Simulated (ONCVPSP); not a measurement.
# Pseudopotential generation for beryllium: ONCV, PBE

Aim: build the potential from the settings below, then test how well it stands in for the atom: other configurations, scattering, ghost states and the plane-wave cutoff that it needs.

Method: ONCVPSP 4.0.1.1 (patched build), PBE, scalar-relativistic.

## (1) Starting point

The settings as typed:

- element: beryllium (Be, Z = 4)
- type: optimised norm-conserving Vanderbilt (ONCV)
- frozen core: none
- valence charge: 4
- reference configuration: 1s2 2s2
- partial waves: 1s+2s: rc 0.65 bohr, ncon 3, nbas 7, qcut 21.2 1/bohr, 3 projectors, debl 0.3 Ha; p scattering state at 0.02 Ha: rc 0.65 bohr, ncon 4, nbas 8, qcut 10.7 1/bohr, 1 projector; d scattering state at 0.3 Ha: rc 0.65 bohr, ncon 4, nbas 8, qcut 17.6 1/bohr, 2 projectors, debl 1.7 Ha
- local potential: polynomial inside 0.40 bohr (lpopt 5, dvloc0 -1 Ha)
- core correction: not asked for

An earlier all-electron run gives the scale for the radii.

All-electron outer shells of the reference configuration (PBE, scalar-relativistic, ld1.x):

```tsv
shell	level (eV)	outermost node (bohr)	outermost maximum (bohr)
1s	-106.21	–	0.27
2s	-5.61	0.59	2.04
2p	-2.02	–	2.28
```

## (2) Generating the potential

File Be.dat:

```
# ATOM AND REFERENCE CONFIGURATION
# atsym  z   nc   nv     iexc    psfile
  Be 4.00    0    2        4      upf
#
#   n    l    f
    1    0    2.00
    2    0    2.00
#
# PSEUDOPOTENTIAL AND OPTIMIZATION
# lmax
    2
#
#   l,   rc,      ep,       ncon, nbas, qcut
    0    0.65    0.00    3    7   21.20
    1    0.65    0.02    4    8   10.70
    2    0.65    0.30    4    8   17.60
#
# LOCAL POTENTIAL
# lloc, lpopt,  rc(5),   dvloc0
    4    5    0.40   -1.00
#
# VANDERBILT-KLEINMAN-BYLANDER PROJECTORs
# l, nproj, debl
    0    3    0.30
    1    1    2.10
    2    2    1.70
#
# MODEL CORE CHARGE
# icmod, fcfact, rcfact
    0    0.00    0.00
#
# LOG DERIVATIVE ANALYSIS
# epsh1, epsh2, depsh
   -5.00    5.00    0.04
#
# OUTPUT GRID
# rlmax, drl
    6.00    0.01
#
# TEST CONFIGURATIONS
# ncnf
    4
# nvcnf
#   n    l    f
    2
    1    0    2.00
    2    0    1.00
#
    2
    1    0    2.00
    2    0    0.00
#
    2
    1    0    2.00
    2    0    1.50
#
    3
    1    0    2.00
    2    0    1.00
    2    1    1.00
#
```

The run is started by

```bash
$ oncvpsp.x < Be.dat > Be.out
```

What the program wrote to Be.out (without the consistency checks and plot data):

```text
ONCVPSP  (Optimized Norm-Conservinng Vanderbilt PSeudopotential)
scalar-relativistic version 4.0.1.1, modified

#   n    l    f        energy (Ha)
    1    0    2.00    -3.9032592E+00
    2    0    2.00    -2.0615309E-01

Reference configufation results
  iterations    23
  all-electron total energy (Ha)   -1.46328711D+01

Begin loop to  construct optimized pseudo wave functions
and semi-local pseudopoentials for all angular momenta

   Wellstate for l =  0  n =  3
     eigenvalue =   0.0938
     asymptotic potential =   0.5938
     half-point radius = 12.3292

Calculating optimized projector #   1

 for l=   0

    Fraction of norm inside rc  0.837735
    Optimizing pswf for qcut=  21.20 a_B^-1,  ecut= 224.82 Ha
    Residual kinetic energy error=  8.63D-08 Ha

    Energy error per electron        Cutoff
         Ha          eV             Ha
         0.01000     0.27211      104.26
         0.00100     0.02721      135.88
         0.00010     0.00272      162.32
         0.00001     0.00027      182.94

Calculating optimized projector #   2

 for l=   0

    Fraction of norm inside rc  0.019199
    Optimizing pswf for qcut=  21.20 a_B^-1,  ecut= 224.82 Ha
    Residual kinetic energy error=  1.01D-08 Ha

    Energy error per electron        Cutoff
         Ha          eV             Ha
         0.01000     0.27211       57.61
         0.00100     0.02721       97.71
         0.00010     0.00272      134.70
         0.00001     0.00027      166.29

Calculating optimized projector #   3

 for l=   0

    Fraction of norm inside rc  0.005936
    Optimizing pswf for qcut=  21.20 a_B^-1,  ecut= 224.82 Ha
    Residual kinetic energy error=  3.16D-09 Ha

    Energy error per electron        Cutoff
         Ha          eV             Ha
         0.01000     0.27211       37.16
         0.00100     0.02721       78.32
         0.00010     0.00272      117.32
         0.00001     0.00027      152.41

   Wellstate for l =  1  n =  2
     eigenvalue =   0.0200
     asymptotic potential =   0.5200
     half-point radius =  4.1377

Calculating optimized projector #   1

 for l=   1

    Fraction of norm inside rc  0.019016
    Optimizing pswf for qcut=  10.73 a_B^-1,  ecut=  57.58 Ha
    Residual kinetic energy error=  7.77D-05 Ha

    Energy error per electron        Cutoff
         Ha          eV             Ha
         0.01000     0.27211       11.24
         0.00100     0.02721       28.92
         0.00010     0.00272       54.84
         0.00001     0.00027      226.33

   Wellstate for l =  2  n =  3
     eigenvalue =   0.3000
     asymptotic potential =   0.8000
     half-point radius =  6.7169

   Wellstate for l =  2  n =  4
     eigenvalue =   2.0000
     asymptotic potential =   2.5000
     half-point radius =  3.3697

Calculating optimized projector #   1

 for l=   2

    Fraction of norm inside rc  0.000079
    Optimizing pswf for qcut=  17.61 a_B^-1,  ecut= 154.99 Ha
    Residual kinetic energy error=  6.39D-09 Ha

    Energy error per electron        Cutoff
         Ha          eV             Ha
         0.01000     0.27211        1.46
         0.00100     0.02721        3.09
         0.00010     0.00272        7.72
         0.00001     0.00027       19.05

Calculating optimized projector #   2

 for l=   2

    Fraction of norm inside rc  0.002114
    Optimizing pswf for qcut=  17.61 a_B^-1,  ecut= 154.99 Ha
    Residual kinetic energy error=  1.03D-07 Ha

    Energy error per electron        Cutoff
         Ha          eV             Ha
         0.01000     0.27211        5.96
         0.00100     0.02721       13.54
         0.00010     0.00272       26.59
         0.00001     0.00027       56.47

Construct Vanderbilt / Kleinmman-Bylander projectors

B matrix Hermiticity error, ll=   0
   1   2    1.6317E-04
   1   3   -1.0058E-04
   2   3    1.7135E-06

  Orthonormal projector coefficients -6.6116E+01 -1.1298E+01 -2.8982E+00

B matrix Hermiticity error, ll=   2
   1   2    1.4815E-07

  Orthonormal projector coefficients -8.9619E+01 -3.9998E+00

Pseudoatom total energy  -14.538794

Diagnostic tests using Vanderbilt-Kleinman-Bylander pseudopotentials
  1 or more projectors used as specified by nproj input data

   l    rcore       rmatch      e in        delta e   norm test  slope test

   0   0.6518857   0.6716784  -3.9032592  -0.0006130   1.0001646   1.0000404
   0   0.6518857   0.6716784  -0.2061531  -0.0000156   0.9993582   1.0000052
   0   0.6518857   0.6716784   0.0938469  -0.0010982   1.0002972   1.0002972

   1   0.6518857   0.6716784   0.0200000   0.0000447   1.0000016   1.0000016

   2   0.6518857   0.6716784   0.3000000  -0.0014322   1.0001834   1.0001834
   2   0.6518857   0.6716784   2.0000000  -0.0017435   1.0002368   1.0002368

 Testing for bound ghosts
   n   l    E NL Schr. Eq   E Basis Diag.   E Cutoff

   1   0       -3.903872       -3.900410    617.02
   2   0       -0.206169        1.306566    617.02

   2   1       -0.074165        1.035374    516.29

 Testing for highly-localized positive-energy ghosts
       l    <radius>/rc     E Basis Diag.   E Cutoff

Test configuration 0

   n   l     f        eae           eps        diff
   1   0  2.0000   -3.90325919   -3.90387220   -6.13D-04
   2   0  2.0000   -0.20615309   -0.20616868   -1.56D-05

    Total energies and differences
      AE_ref= -1.46328711D+01  AE_tst= -1.46328711D+01  dif=  0.00D+00
      PS_ref= -1.45387945D+01  PS_tst= -1.45387945D+01  dif= -4.09D-14
      PSP excitation error=  4.09D-14

Test configuration 1

   n   l     f        eae           eps        diff
   1   0  2.0000   -4.32864212   -4.32866344   -2.13D-05
   2   0  1.0000   -0.50348368   -0.50349000   -6.31D-06

    Total energies and differences
      AE_ref= -1.46328711D+01  AE_tst= -1.42818952D+01  dif=  3.51D-01
      PS_ref= -1.45387945D+01  PS_tst= -1.41878019D+01  dif=  3.51D-01
      PSP excitation error= -1.67D-05

Test configuration 2

   n   l     f        eae           eps        diff
   1   0  2.0000   -4.86129754   -4.86011648    1.18D-03

    Total energies and differences
      AE_ref= -1.46328711D+01  AE_tst= -1.36223199D+01  dif=  1.01D+00
      PS_ref= -1.45387945D+01  PS_tst= -1.35282465D+01  dif=  1.01D+00
      PSP excitation error=  3.25D-06

Test configuration 3

   n   l     f        eae           eps        diff
   1   0  2.0000   -4.10095771   -4.10134524   -3.88D-04
   2   0  1.5000   -0.34904321   -0.34905912   -1.59D-05

    Total energies and differences
      AE_ref= -1.46328711D+01  AE_tst= -1.44946650D+01  dif=  1.38D-01
      PS_ref= -1.45387945D+01  PS_tst= -1.44005791D+01  dif=  1.38D-01
      PSP excitation error= -9.30D-06

Test configuration 4

   n   l     f        eae           eps        diff
   1   0  2.0000   -3.95544474   -3.95509511    3.50D-04
   2   0  1.0000   -0.22655532   -0.22655157    3.75D-06
   2   1  1.0000   -0.09315356   -0.09316315   -9.59D-06

    Total energies and differences
      AE_ref= -1.46328711D+01  AE_tst= -1.45001177D+01  dif=  1.33D-01
      PS_ref= -1.45387945D+01  PS_tst= -1.44060354D+01  dif=  1.33D-01
      PSP excitation error= -5.68D-06
```

Wall time 3.8 s (1 thread of Neoverse-V2, shared host).

All-electron and pseudo partial waves u(r) = r·R(r), from the program's wave files:

```csv
r (bohr),1s AE,1s PS
0.032,0.4131,0.2906
0.065,0.7357,0.5756
0.098,0.9737,0.8319
0.130,1.1395,1.0421
0.162,1.2541,1.2079
0.195,1.3297,1.3300
0.228,1.3710,1.4049
0.260,1.3852,1.4377
0.292,1.3798,1.4387
0.325,1.3584,1.4139
0.358,1.3249,1.3705
0.390,1.2837,1.3171
0.422,1.2364,1.2580
0.455,1.1832,1.1955
0.488,1.1272,1.1338
0.520,1.0715,1.0750
0.552,1.0153,1.0172
0.585,0.9576,0.9584
0.618,0.9010,0.9010
0.650,0.8474,0.8472
0.682,0.7954,0.7953
0.715,0.7439,0.7438
0.748,0.6946,0.6945
0.780,0.6489,0.6488
0.812,0.6055,0.6054
0.845,0.5631,0.5629
```

## (3) The configuration tests of the same run

Energies count from the reference configuration 1s2 2s2; the error is all-electron less pseudo.

```tsv
valence configuration	charge	ΔE all-electron (eV)	error AE − PS (meV)
1s2 2s1	+1	9.551	-0.5
1s2 2s0	+2	27.499	+0.1
1s2 2s1.5	+0.5	3.761	-0.3
1s2 2s1 2p1	0	3.612	-0.2
```

## (4) Logarithmic derivatives

Taken from the files of the generation run. The phase is arctan(r·R′/R) of the radial function R, unwrapped, with energies in Ha. A pole is an energy at which the radial function vanishes at the test radius. The pseudo phase is shifted by a multiple of π to meet the all-electron one at the reference energy. Levels narrower than the energy grid can be missing from the poles. The last column is the largest difference on the grid between −0.5 and +0.5 Ha.

| channel | radius (bohr) | reference (Ha) | poles AE | poles PS | window around the reference with phases within 0.05 rad (Ha) | largest difference near zero (rad) |
| --- | --- | --- | --- | --- | --- | --- |
| s | 0.66 | -0.21 | -1.37 | -1.37 | the whole range | 0.000 |
| p | 0.66 | 0.02 | none | none | the whole range | 0.000 |
| d | 0.66 | 0.30 | none | none | the whole range | 0.000 |

Phases (rad) along the scan:

```csv
E (Ha),s AE,s PS,p AE,p PS
-4.96,2.329,2.329,0.854,0.855
-4.48,2.151,2.151,0.816,0.816
-4.00,2.007,2.007,0.772,0.772
-3.52,1.891,1.891,0.724,0.724
-3.04,1.797,1.797,0.668,0.669
-2.56,1.719,1.719,0.606,0.606
-2.08,1.653,1.653,0.536,0.536
-1.60,1.596,1.596,0.456,0.457
-1.12,1.545,1.545,0.367,0.367
-0.64,1.499,1.498,0.268,0.268
-0.16,1.456,1.456,0.158,0.158
0.32,1.415,1.415,0.041,0.041
0.80,1.375,1.375,-0.084,-0.083
1.28,1.336,1.336,-0.210,-0.210
1.76,1.297,1.297,-0.336,-0.335
2.24,1.256,1.256,-0.457,-0.456
2.72,1.214,1.214,-0.570,-0.569
3.20,1.169,1.169,-0.674,-0.673
3.68,1.120,1.120,-0.768,-0.767
4.16,1.067,1.067,-0.852,-0.850
4.64,1.008,1.007,-0.926,-0.925
```

## (5) Convergence and ghost test

Read off the output, the cutoffs (Ha) at which the residual kinetic energy of the hardest occupied pseudo-wave falls to 1 and 0.1 mHa per electron: 136 Ha and 162 Ha.

The program's own ghost test: no bound ghost flagged; no localised positive-energy state flagged.

Cutoff (Ha) at which the first wave of each channel reaches a given error (Ha per electron):

```csv
error,s,p,d
1.0e-02,104.3,11.2,1.5
3.2e-03,121.0,18.9,2.1
1.0e-03,135.9,28.9,3.1
3.2e-04,149.2,41.9,4.6
1.0e-04,162.3,54.8,7.7
3.2e-05,173.5,69.7,12.8
1.0e-05,182.9,226.3,19.1
```

## (6) Summary of results

| quantity | value |
| --- | --- |
| cutoffs for 1 and 0.1 mHa per electron, occupied waves | 136 Ha and 162 Ha |
| bound ghosts | none found |
| GHOST(+) flags | none at low energy |
| largest miss of a reference level | 17 meV (1s) |
| largest test error (AE − PS) | -0.5 meV, for 1s2 2s1 |
| largest phase difference near zero energy, channels read | 0.000 rad |

By total energies transferability is very good: the largest error is 0.5 meV on 9.6 eV, for 1s2 2s1. By its cutoff, 136 Ha for the looser tolerance, it is very hard. At the looser tolerance the 1s wave is the slowest; 2s needs 98 Ha. It is free of bound ghosts as far as tested. Near zero energy the phases of the channels with partial waves agree within 0.001 rad. All of this concerns the isolated atom, not yet a solid.
